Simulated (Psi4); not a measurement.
# CH5Sb (SMILES [H][Sb]([H])[CH3]) at HF/def2-TZVPP (density fitting, core potential), part 2 of 2

Psi4 1.11.

## 3. The triplet

The input, run.py:

```python
import psi4

psi4.set_memory('1600 MB')
psi4.set_num_threads(1)
psi4.set_output_file('output.dat', False)

m = psi4.geometry("""
0 3
Sb
H 1 1.697125
H 1 1.697234 2 88.53146
C 1 2.158432 2 92.21338 3 92.18514
H 4 1.08398 1 109.56454 2 74.34902
H 4 1.083537 5 109.32075 1 121.04168
H 4 1.084018 6 109.32191 5 -118.87213
units angstrom
""")

psi4.set_options(dict(basis='def2-TZVPP', reference='uhf', scf_type='df'))

e = psi4.energy("hf")
print('E =', round(e, 9))
```

The run is started by

```sh
$ python run.py
```

output.dat:

```text
Psi4 1.11 release

   => Loading Basis Set <=

    Name: DEF2-TZVPP
    Role: ORBITAL
    Keyword: BASIS

    !!!  WARNING: ECP capability is in beta. Please check occupations closely.  !!!

         ---------------------------------------------------------
                                   SCF
                              UHF Reference
                        1 Threads,   1525 MiB Core
         ---------------------------------------------------------

  ==> Geometry <==

    Molecular point group: c1
    Full point group: C1

    Geometry (in Angstrom), charge = 0, multiplicity = 3:

       Center              X                  Y                   Z               Mass
    ------------   -----------------  -----------------  -----------------  -----------------
         SB          -0.242768063230    -0.003036241324    -0.003233764515   120.903812000000
         H           -0.242768063230    -0.003036241324     1.693891235485     1.007825032230
         H           -0.242768063230     1.693640297986     0.040263036630     1.007825032230
         C            1.912485227073    -0.085272924006    -0.086594914219    12.000000000000
         H            2.248075152827    -1.082319408913     0.174729307902     1.007825032230
         H            2.343808671799     0.630440630452     0.603163466930     1.007825032230
         H            2.245708806489     0.140847756636    -1.093037415424     1.007825032230

  Running in c1 symmetry.

  Rotational constants: A =      1.89673  B =      0.23571  C =      0.23537 [cm^-1]
  Rotational constants: A =  56862.44010  B =   7066.33596  C =   7056.17883 [MHz]
  Nuclear repulsion =   74.751965544197716

  Charge       = 0
  Multiplicity = 3
  Electrons    = 34
  Nalpha       = 18
  Nbeta        = 16

  ==> Algorithm <==

  SCF Algorithm Type is DF.
  DIIS enabled.
  MOM disabled.
  Fractional occupation disabled.
  Guess Type is SAD.
  Energy threshold   = 1.00e-06
  Density threshold  = 1.00e-06
  Integral threshold = 1.00e-12

  ==> Primary Basis <==

  Basis Set: DEF2-TZVPP
    Blend: DEF2-TZVPP
    Number of shells: 57
    Number of basis functions: 151
    Number of Cartesian functions: 170
    Spherical Harmonics?: true
    Max angular momentum: 3

  Core potential: DEF2-TZVPP
    Number of shells: 4
    Number of ECP primitives: 18
    Number of ECP core electrons: 28
    Max angular momentum: 3

   => Loading Basis Set <=

    Name: (DEF2-TZVPP AUX)
    Role: JKFIT
    Keyword: DF_BASIS_SCF

  ==> Integral Setup <==

  DFHelper Memory: AOs need 0.071 GiB; user supplied 1.118 GiB.
  SCF_SUBTYPE=INCORE selected. In-core MEM_DF algorithm will be used.
  Using in-core AOs.

  ==> MemDFJK: Density-Fitted J/K Matrices <==

    J tasked:                   Yes
    K tasked:                   Yes
    wK tasked:                   No
    Memory [MiB]:              1144
    Algorithm:                 Core
    Schwarz Cutoff:           1E-12
    Mask sparsity (%):       0.9035
    Fitting Condition:        1E-10

   => Auxiliary Basis Set <=

  Basis Set: (DEF2-TZVPP AUX)
    Blend: DEF2-UNIVERSAL-JKFIT
    Number of shells: 101
    Number of basis functions: 383
    Number of Cartesian functions: 498
    Spherical Harmonics?: true
    Max angular momentum: 5

  Minimum eigenvalue in the overlap matrix is 4.9507001388E-04.
  Reciprocal condition number of the overlap matrix is 6.8430018977E-05.
    Using symmetric orthogonalization.

  ==> Pre-Iterations <==

  SCF Guess: Superposition of Atomic Densities via on-the-fly atomic UHF (no occupation information).

   -------------------------
    Irrep   Nso     Nmo
   -------------------------
     A        151     151
   -------------------------
    Total     151     151
   -------------------------

  ==> Iterations <==

                           Total Energy        Delta E     RMS |[F,P]|

   @DF-UHF iter SAD:  -277.82224408752188   -2.77822e+02   0.00000e+00
   @DF-UHF iter   1:  -279.64602266671289   -1.82378e+00   4.25080e-03 DIIS/ADIIS
   @DF-UHF iter   2:  -279.81069476458623   -1.64672e-01   2.36998e-03 DIIS/ADIIS
   @DF-UHF iter   3:  -279.86235807610893   -5.16633e-02   3.20634e-04 DIIS/ADIIS
   @DF-UHF iter   4:  -279.86629477804655   -3.93670e-03   1.70520e-04 DIIS/ADIIS
   @DF-UHF iter   5:  -279.86763721604370   -1.34244e-03   8.35530e-05 DIIS
   @DF-UHF iter   6:  -279.86826127260946   -6.24057e-04   5.44574e-05 DIIS
   @DF-UHF iter   7:  -279.86863389441885   -3.72622e-04   3.36361e-05 DIIS
   @DF-UHF iter   8:  -279.86883873336842   -2.04839e-04   2.11044e-05 DIIS
   @DF-UHF iter   9:  -279.86893003019929   -9.12968e-05   1.16196e-05 DIIS
   @DF-UHF iter  10:  -279.86895995484394   -2.99246e-05   6.77704e-06 DIIS
   @DF-UHF iter  11:  -279.86896915239936   -9.19756e-06   3.20342e-06 DIIS
   @DF-UHF iter  12:  -279.86897098528976   -1.83289e-06   1.79604e-06 DIIS
   @DF-UHF iter  13:  -279.86897152026813   -5.34978e-07   1.44621e-06 DIIS
   @DF-UHF iter  14:  -279.86897196061750   -4.40349e-07   1.29567e-06 DIIS
   @DF-UHF iter  15:  -279.86897277476169   -8.14144e-07   1.09259e-06 DIIS
   @DF-UHF iter  16:  -279.86897375582600   -9.81064e-07   8.13614e-07 DIIS
  Energy and wave function converged.

  ==> Post-Iterations <==

   @Spin Contamination Metric:   2.662579182E-02
   @S^2 Expected:                2.000000000E+00
   @S^2 Observed:                2.026625792E+00
   @S   Expected:                1.000000000E+00
   @S   Observed:                1.000000000E+00

    Orbital Energies [Eh]
    ---------------------

    Alpha Occupied:

       1A    -11.231553     2A     -6.550932     3A     -4.624931
       4A     -4.618992     5A     -4.615634     6A     -1.656996
       7A     -1.653872     8A     -1.650434     9A     -1.644753
      10A     -1.642318    11A     -0.979023    12A     -0.763401
      13A     -0.584550    14A     -0.579648    15A     -0.485306
      16A     -0.470427    17A     -0.436551    18A     -0.168011

    Alpha Virtual:

      19A      0.074137    20A      0.118115    21A      0.163368
      22A      0.174965    23A      0.184186    24A      0.225735
      25A      0.235382    26A      0.237348    27A      0.280986
      28A      0.291657    29A      0.293289    30A      0.320113
      31A      0.372634    32A      0.384136    33A      0.393748
      34A      0.447871    35A      0.498691    36A      0.533454
      37A      0.548670    38A      0.599871    39A      0.629287
      40A      0.636394    41A      0.737178    42A      0.745294
      43A      0.746594    44A      0.788223    45A      0.871758
      46A      0.874073    47A      0.916795    48A      0.927225
      49A      1.022994    50A      1.031249    51A      1.063874
      52A      1.080248    53A      1.110342    54A      1.118981
      55A      1.138339    56A      1.156595    57A      1.200520
      58A      1.208573    59A      1.254173    60A      1.270393
      61A      1.276042    62A      1.317977    63A      1.340823
      64A      1.354350    65A      1.389813    66A      1.420402
      67A      1.423361    68A      1.433430    69A      1.464495
      70A      1.602086    71A      1.684895    72A      1.687726
      73A      1.709623    74A      1.712716    75A      1.737358
      76A      1.815418    77A      1.975052    78A      2.112365
      79A      2.123958    80A      2.495219    81A      2.639930
      82A      2.697927    83A      2.705983    84A      2.732175
      85A      2.748272    86A      2.804607    87A      2.819288
      88A      2.839170    89A      2.854764    90A      2.885047
      91A      2.978658    92A      3.010092    93A      3.087757
      94A      3.122148    95A      3.182529    96A      3.203095
      97A      3.246904    98A      3.263117    99A      3.382716
     100A      3.395932   101A      3.463741   102A      3.479421
     103A      3.574720   104A      3.598382   105A      3.610327
     106A      3.623575   107A      3.653271   108A      3.694774
     109A      3.721097   110A      3.741715   111A      3.773962
     112A      3.820560   113A      3.890199   114A      3.893696
     115A      3.947696   116A      4.025972   117A      4.106132
     118A      4.113330   119A      4.132163   120A      4.133626
     121A      4.202332   122A      4.221700   123A      4.237614
     124A      4.273985   125A      4.296626   126A      4.369062
     127A      4.390963   128A      4.400319   129A      4.444932
     130A      4.457806   131A      4.588536   132A      4.836654
     133A      4.860759   134A      4.874696   135A      4.876787
     136A      4.964060   137A      5.404341   138A      5.413922
     139A      5.482881   140A      5.494366   141A      5.559720
     142A      5.673078   143A      5.677304   144A      5.948694
     145A      5.959640   146A     24.477625   147A     39.908889
     148A     39.984172   149A     39.995859   150A     41.027651
     151A    113.473739

    Beta Occupied:

       1A    -11.214310     2A     -6.542814     3A     -4.617080
       4A     -4.612710     5A     -4.609360     6A     -1.648498
       7A     -1.645782     8A     -1.641140     9A     -1.640542
      10A     -1.636927    11A     -0.930552    12A     -0.697757
      13A     -0.568116    14A     -0.564432    15A     -0.451709
      16A     -0.399887

    Beta Virtual:

      17A     -0.044700    18A      0.107052    19A      0.108959
      20A      0.141588    21A      0.183778    22A      0.195812
      23A      0.204273    24A      0.239769    25A      0.243711
      26A      0.282633    27A      0.304639    28A      0.309836
      29A      0.337794    30A      0.369488    31A      0.395022
      32A      0.405865    33A      0.415001    34A      0.488114
      35A      0.516132    36A      0.556660    37A      0.572259
      38A      0.635936    39A      0.648633    40A      0.649780
      41A      0.749198    42A      0.756583    43A      0.771217
      44A      0.812841    45A      0.880978    46A      0.898590
      47A      0.939245    48A      0.951236    49A      1.030828
      50A      1.055497    51A      1.065211    52A      1.098778
      53A      1.122836    54A      1.126120    55A      1.147391
      56A      1.175910    57A      1.211956    58A      1.239470
      59A      1.278906    60A      1.291651    61A      1.297597
      62A      1.341099    63A      1.371350    64A      1.389912
      65A      1.408344    66A      1.433988    67A      1.437596
      68A      1.461733    69A      1.475310    70A      1.607341
      71A      1.689259    72A      1.692241    73A      1.726123
      74A      1.728367    75A      1.762406    76A      1.824338
      77A      1.982894    78A      2.121803    79A      2.131790
      80A      2.521931    81A      2.646285    82A      2.703707
      83A      2.712810    84A      2.738076    85A      2.757981
      86A      2.814290    87A      2.825629    88A      2.841217
      89A      2.863550    90A      2.891012    91A      2.983734
      92A      3.018558    93A      3.112398    94A      3.125598
      95A      3.193157    96A      3.214768    97A      3.255507
      98A      3.269441    99A      3.407178   100A      3.421418
     101A      3.467338   102A      3.483080   103A      3.582544
     104A      3.602266   105A      3.611345   106A      3.636290
     107A      3.656504   108A      3.699072   109A      3.724476
     110A      3.744643   111A      3.781583   112A      3.825228
     113A      3.895363   114A      3.902557   115A      3.954763
     116A      4.033426   117A      4.110256   118A      4.117507
     119A      4.135092   120A      4.137533   121A      4.205280
     122A      4.223994   123A      4.244365   124A      4.277403
     125A      4.300388   126A      4.372137   127A      4.391157
     128A      4.406196   129A      4.446393   130A      4.460513
     131A      4.592056   132A      4.839273   133A      4.866430
     134A      4.877217   135A      4.879225   136A      4.970081
     137A      5.410731   138A      5.419453   139A      5.487341
     140A      5.500820   141A      5.563316   142A      5.674883
     143A      5.679044   144A      5.953218   145A      5.963009
     146A     24.490933   147A     39.912072   148A     39.986715
     149A     39.996920   150A     41.031907   151A    113.473979

    Final Occupation by Irrep:
              A
    DOCC [    16 ]
    SOCC [     2 ]
    NA   [    18 ]
    NB   [    16 ]

  @DF-UHF Final Energy:  -279.86897375582600

   => Energetics <=

    Nuclear Repulsion Energy =             74.7519655441977164
    One-Electron Energy =                -621.4628835517845573
    Two-Electron Energy =                 266.8419442517608786
    Total Energy =                       -279.8689737558260049

  UHF NO Occupations:
  HONO-2 :   16  A 1.9897574
  HONO-1 :   17  A 1.0000000
  HONO-0 :   18  A 1.0000000
  LUNO+0 :   19  A 0.0102426
  LUNO+1 :   20  A 0.0011945
  LUNO+2 :   21  A 0.0007986
  LUNO+3 :   22  A 0.0003907

Computation Completed

Properties will be evaluated at   0.000000,   0.000000,   0.000000 [a0]

Properties computed using the SCF density matrix

 Multipole Moments:

 ------------------------------------------------------------------------------------
     Multipole            Electronic (a.u.)      Nuclear  (a.u.)        Total (a.u.)
 ------------------------------------------------------------------------------------

 L = 1.  Multiply by 2.5417464519 to convert [e a0] to [Debye]
 Dipole X            :        -22.7379812           23.1364884            0.3985072
 Dipole Y            :         -1.6990074            1.5081941           -0.1908133
 Dipole Z            :         -1.7550933            1.5591442           -0.1959491
 Magnitude           :                                                    0.4833361

 ------------------------------------------------------------------------------------

	total time  =          3 seconds =       0.05 minutes
```

On the terminal:

```text
E = -279.868973756
```

Run time: 3.3 s. Hardware: 1 thread of Intel Xeon Platinum 8488C (Sapphire Rapids), shared host; peak memory 0.27 GiB.

## 4. Outcome

The summary covers parts 1 to 2.

At HF/def2-TZVPP (density fitting, core potential):

```
                                        quantity          value
                           singlet: total energy  -280.03295 Eh
                          singlet: dipole moment         0.73 D
                            singlet: HOMO energy       -9.38 eV
                            singlet: LUMO energy        2.31 eV
                          singlet: HOMO–LUMO gap       11.70 eV
                           triplet: total energy  -279.86897 Eh
                          triplet: dipole moment         1.23 D
     triplet: HOMO energy (highest over α and β)       -4.57 eV
      triplet: LUMO energy (lowest over α and β)       -1.22 eV
                                   triplet: ⟨S²⟩          2.027
vertical energy of the triplet above the singlet       4.462 eV
```

**Reading.** At this shape the triplet lies 4.46 eV (431 kJ/mol) above the singlet.
